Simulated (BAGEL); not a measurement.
# A workflow on CH2ClNSi (SMILES N#C[SiH2]Cl)

Wanted: the energy (HF/def2-SV(P)), then the energy (NEVPT2(2,2)/def2-SV(P)), then the energy (CASPT2(2,2)/def2-SV(P)) of CH2ClNSi. 

Program for the calculation: BAGEL 1.2.2.

1 further run of the same task is left out (set aside as unsound or not needed).

## (1) Starting point

CH2ClNSi: 6 atoms, total charge 0, spin state singlet. SMILES: `N#C[SiH2]Cl`. The Si3–Cl4 distance was set to 2.746 Å, away from the relaxed value.

Bond lengths: N1–C2 1.152 Å, C2–Si3 1.845 Å, Si3–H5 1.475 Å, Si3–H6 1.475 Å. Angles: N1–C2–Si3 179.0°, C2–Si3–H5 107.7°, C2–Si3–H6 107.7°, H5–Si3–H6 112.8°. A long bond or contact: Si3–Cl4 2.746 Å.

## (2) A single-point energy at HF/def2-SV(P) (density fitting with svp-jkfit) (run 1)

Contents of job.json:

```json
{ "bagel" : [

{
  "title" : "molecule",
  "basis" : "def2-sv_p_.json",
  "df_basis" : "svp-jkfit",
  "geometry" : [
    { "atom" : "N", "xyz" : [  2.57355754, -4.03491110,  2.21626702 ] },
    { "atom" : "C", "xyz" : [  1.99360059, -2.08055634,  1.45470739 ] },
    { "atom" : "Si", "xyz" : [  1.11695664,  1.07301862,  0.25359747 ] },
    { "atom" : "Cl", "xyz" : [ -3.57309416,  0.73396963, -1.94320537 ] },
    { "atom" : "H", "xyz" : [  3.01480859,  1.81227948, -1.64878982 ] },
    { "atom" : "H", "xyz" : [  1.03324177,  2.81477919,  2.42753840 ] }
  ]
},
{
  "title" : "hf"
},
{
  "title" : "print",
  "file" : "orbitals.molden",
  "orbitals" : "true"
}

]}
```

The basis set def2-SV(P) is read from a file made from the Basis Set Exchange's data (not shown).

On the command line:

```
$ BAGEL_NUM_THREADS=1 BAGEL job.json > job.out
```

The log of the run:

```text
* using 1 threads per process

  ===============================================================
  ===============================================================

  *** Geometry ***

  { "atom" : "N", "xyz" : [      2.573558,     -4.034911,      2.216267 ] },
  { "atom" : "C", "xyz" : [      1.993601,     -2.080556,      1.454707 ] },
  { "atom" : "Si", "xyz" : [      1.116957,      1.073019,      0.253597 ] },
  { "atom" : "Cl", "xyz" : [     -3.573094,      0.733970,     -1.943205 ] },
  { "atom" : "H", "xyz" : [      3.014809,      1.812279,     -1.648790 ] },
  { "atom" : "H", "xyz" : [      1.033242,      2.814779,      2.427538 ] },

  Number of auxiliary basis functions:      444

  Since a DF basis is specified, we compute 2- and 3-index integrals:
    o Being stored without compression. Storage requirement is 0.016 GB

  Number of basis functions:       68
  Number of electrons      :       46

    * METHOD: MOLECULE                             0.13

  *** RHF ***

  === Nuclear Repulsion ===
   154.1088674514

      * DIIS with orbital gradients will be used.

  === RHF iteration (def2-sv_p_.json) ===
      0       -841.35281933          0.02191740           0.04
      1       -841.44492795          0.01973620           0.04
      2       -841.56587579          0.00221055           0.04
      3       -841.56856360          0.00081928           0.04
      4       -841.56896660          0.00013565           0.04
      5       -841.56898688          0.00004894           0.04
      6       -841.56898907          0.00001808           0.04
      7       -841.56898942          0.00000393           0.04
      8       -841.56898944          0.00000221           0.04
      9       -841.56898945          0.00000074           0.04
     10       -841.56898945          0.00000021           0.04
     11       -841.56898945          0.00000007           0.04
     12       -841.56898945          0.00000004           0.04
     13       -841.56898945          0.00000002           0.04
     14       -841.56898945          0.00000001           0.04
    * SCF iteration converged.

    * Permanent dipole moment:
           (   -1.186576,    -1.193267,    -0.283966) a.u.

    * METHOD: HF                                   0.64

    * METHOD: PRINT                                0.01

  ===============================================================
```

Run time: 0.94 s. Hardware: 1 thread of Arm Neoverse V2, shared host; peak memory 0.15 GiB.

## (3) A single-point energy at NEVPT2(2,2)/def2-SV(P) (density fitting with svp-jkfit) (run 2)

Contents of job.json:

```json
{ "bagel" : [

{
  "title" : "molecule",
  "basis" : "def2-sv_p_.json",
  "df_basis" : "svp-jkfit",
  "geometry" : [
    { "atom" : "N", "xyz" : [     2.57355754,    -4.03491110,     2.21626702 ] },
    { "atom" : "C", "xyz" : [     1.99360059,    -2.08055634,     1.45470739 ] },
    { "atom" : "Si", "xyz" : [     1.11695664,     1.07301862,     0.25359747 ] },
    { "atom" : "Cl", "xyz" : [    -3.57309416,     0.73396963,    -1.94320537 ] },
    { "atom" : "H", "xyz" : [     3.01480859,     1.81227948,    -1.64878982 ] },
    { "atom" : "H", "xyz" : [     1.03324177,     2.81477919,     2.42753840 ] }
  ]
},

{ "title" : "hf" },

{ "title" : "nevpt2", "nstate" : 1, "nact" : 2, "nclosed" : 22, "active" : [21, 24], "maxiter" : 200, "natocc" : true, "ncore" : 12 },

{ "title" : "print", "file" : "orbitals.molden", "orbitals" : true }

]}
```

The basis set def2-SV(P) is read from a file made from the Basis Set Exchange's data (not shown).

On the command line:

```
$ BAGEL_NUM_THREADS=1 BAGEL job.json > job.out
```

The log of the run:

```text
* using 1 threads per process

  ===============================================================
  ===============================================================

  *** Geometry ***

  { "atom" : "N", "xyz" : [      2.573558,     -4.034911,      2.216267 ] },
  { "atom" : "C", "xyz" : [      1.993601,     -2.080556,      1.454707 ] },
  { "atom" : "Si", "xyz" : [      1.116957,      1.073019,      0.253597 ] },
  { "atom" : "Cl", "xyz" : [     -3.573094,      0.733970,     -1.943205 ] },
  { "atom" : "H", "xyz" : [      3.014809,      1.812279,     -1.648790 ] },
  { "atom" : "H", "xyz" : [      1.033242,      2.814779,      2.427538 ] },

  Number of auxiliary basis functions:      444

[... 21 lines left out ...]
    * SCF iteration converged.
[... 1 line left out ...]
    * Permanent dipole moment:
[... 28 lines left out ...]
    * Second-order optimization converged. *

     guess   0:   closed 1.                   open ..

  === FCI iteration ===

      0  0      -841.56659212     6.13e-02      0.00
      1  0      -841.58982096     1.26e-02      0.00
      2  0 *    -841.59157746     5.76e-16      0.00

     * ci vector, state   0, <S^2> = 0.0000
       2.     0.9793037501
       .2    -0.2023960601

  === DF-NEVPT2 calculation ===

    * 3-index integral transformation done
    * assembly done

      NEVPT2 correlation energy:   -0.4690637232      0.07

          (+0)     -0.3896132073
          (+0)'    -0.0210636737
          (+1)     -0.0155035293
          (+1)'    -0.0000000000
          (+2)     -0.0007969920
          (-1)     -0.0383179295
          (-1)'     0.0000000000
          (-2)     -0.0037683915

      NEVPT2 total energy:       -842.0606411825

    * METHOD: NEVPT2                               2.67

    * METHOD: PRINT                                0.01

  ===============================================================
```

Run time: 3.6 s. Hardware: 1 thread of Arm Neoverse V2, shared host; peak memory 0.15 GiB.

## (4) A single-point energy at CASPT2(2,2)/def2-SV(P) (density fitting with svp-jkfit) (run 3)

Contents of input.json:

```json
{ "bagel": [

{
  "title": "molecule",
  "basis": "def2-sv_p_.json",
  "df_basis": "svp-jkfit",
  "angstrom": false,
  "geometry": [
    { "atom": "N", "xyz": [     2.57355754,    -4.03491110,     2.21626702 ] },
    { "atom": "C", "xyz": [     1.99360059,    -2.08055634,     1.45470739 ] },
    { "atom": "Si", "xyz": [     1.11695664,     1.07301862,     0.25359747 ] },
    { "atom": "Cl", "xyz": [    -3.57309416,     0.73396963,    -1.94320537 ] },
    { "atom": "H", "xyz": [     3.01480859,     1.81227948,    -1.64878982 ] },
    { "atom": "H", "xyz": [     1.03324177,     2.81477919,     2.42753840 ] }
  ]
},

{
  "title": "hf"
},

{
  "title": "casscf",
  "nstate": 1,
  "nact": 2,
  "nclosed": 22,
  "active": [21, 24],
  "maxiter": 200,
  "natocc": true
},

{
  "title": "print",
  "file": "orbitals.molden",
  "orbitals": true
},

{
  "title": "smith",
  "method": "caspt2",
  "ms": true,
  "xms": true,
  "sssr": true,
  "shift": 0.2,
  "shift_imag": true,
  "ncore": 12
}

]}
```

The basis set def2-SV(P) is read from a file made from the Basis Set Exchange's data (not shown).

On the command line:

```
$ BAGEL_NUM_THREADS=1 BAGEL input.json > input.out
```

The log of the run:

```text
* using 1 threads per process

  ===============================================================
  ===============================================================

  *** Geometry ***

  { "atom" : "N", "xyz" : [      2.573558,     -4.034911,      2.216267 ] },
  { "atom" : "C", "xyz" : [      1.993601,     -2.080556,      1.454707 ] },
  { "atom" : "Si", "xyz" : [      1.116957,      1.073019,      0.253597 ] },
  { "atom" : "Cl", "xyz" : [     -3.573094,      0.733970,     -1.943205 ] },
  { "atom" : "H", "xyz" : [      3.014809,      1.812279,     -1.648790 ] },
  { "atom" : "H", "xyz" : [      1.033242,      2.814779,      2.427538 ] },

  Number of auxiliary basis functions:      444

[... 21 lines left out ...]
    * SCF iteration converged.
[... 1 line left out ...]
    * Permanent dipole moment:
[... 27 lines left out ...]
    * Second-order optimization converged. *
[... 9 lines left out ...]
     * ci vector, state   0, <S^2> = 0.0000
[... 16 lines left out ...]
    * Zeroth order energy : state  0       -0.8670914532
[... 4 lines left out ...]
       #      aibj      arbs      arbi      airj      risj      airs      arst      rist         Etot      error   time
[... 2 lines left out ...]
       0  -0.38753  -0.00447  -0.03873  -0.01626  -0.00102  -0.01861  -0.00000  -0.00000   -0.4666150  0.0012818   0.03
       1  -0.38767  -0.00449  -0.03879  -0.01641  -0.00106  -0.01882  -0.00000  -0.00000   -0.4672326  0.0001638   0.02
       2  -0.38768  -0.00449  -0.03879  -0.01641  -0.00106  -0.01882  -0.00000  -0.00000   -0.4672451  0.0000271   0.03
       3  -0.38768  -0.00449  -0.03879  -0.01641  -0.00106  -0.01882  -0.00000  -0.00000   -0.4672453  0.0000046   0.03
       4  -0.38768  -0.00449  -0.03879  -0.01641  -0.00106  -0.01882  -0.00000  -0.00000   -0.4672454  0.0000006   0.03

      ------------------------------------------------------------------------------------------------------------------

    * CASPT2 energy : state  0     -842.0621810308
        w/o shift correction       -842.0588228138
        reference weight              0.8462654910

    * METHOD: SMITH                                0.23

  ===============================================================
```

Run time: 3.9 s. Hardware: 1 thread of Arm Neoverse V2, shared host; peak memory 0.15 GiB.

## (5) Summary of results

```
                                   quantity          value
         run 1, HF/def2-SV(P): total energy  -841.56899 Eh
        run 1, HF/def2-SV(P): dipole moment         4.34 D
          run 1, HF/def2-SV(P): HOMO energy      -11.67 eV
          run 1, HF/def2-SV(P): LUMO energy       -0.34 eV
        run 1, HF/def2-SV(P): HOMO–LUMO gap       11.33 eV
run 2, NEVPT2(2,2)/def2-SV(P): total energy  -842.06064 Eh
run 3, CASPT2(2,2)/def2-SV(P): total energy  -842.06218 Eh
```
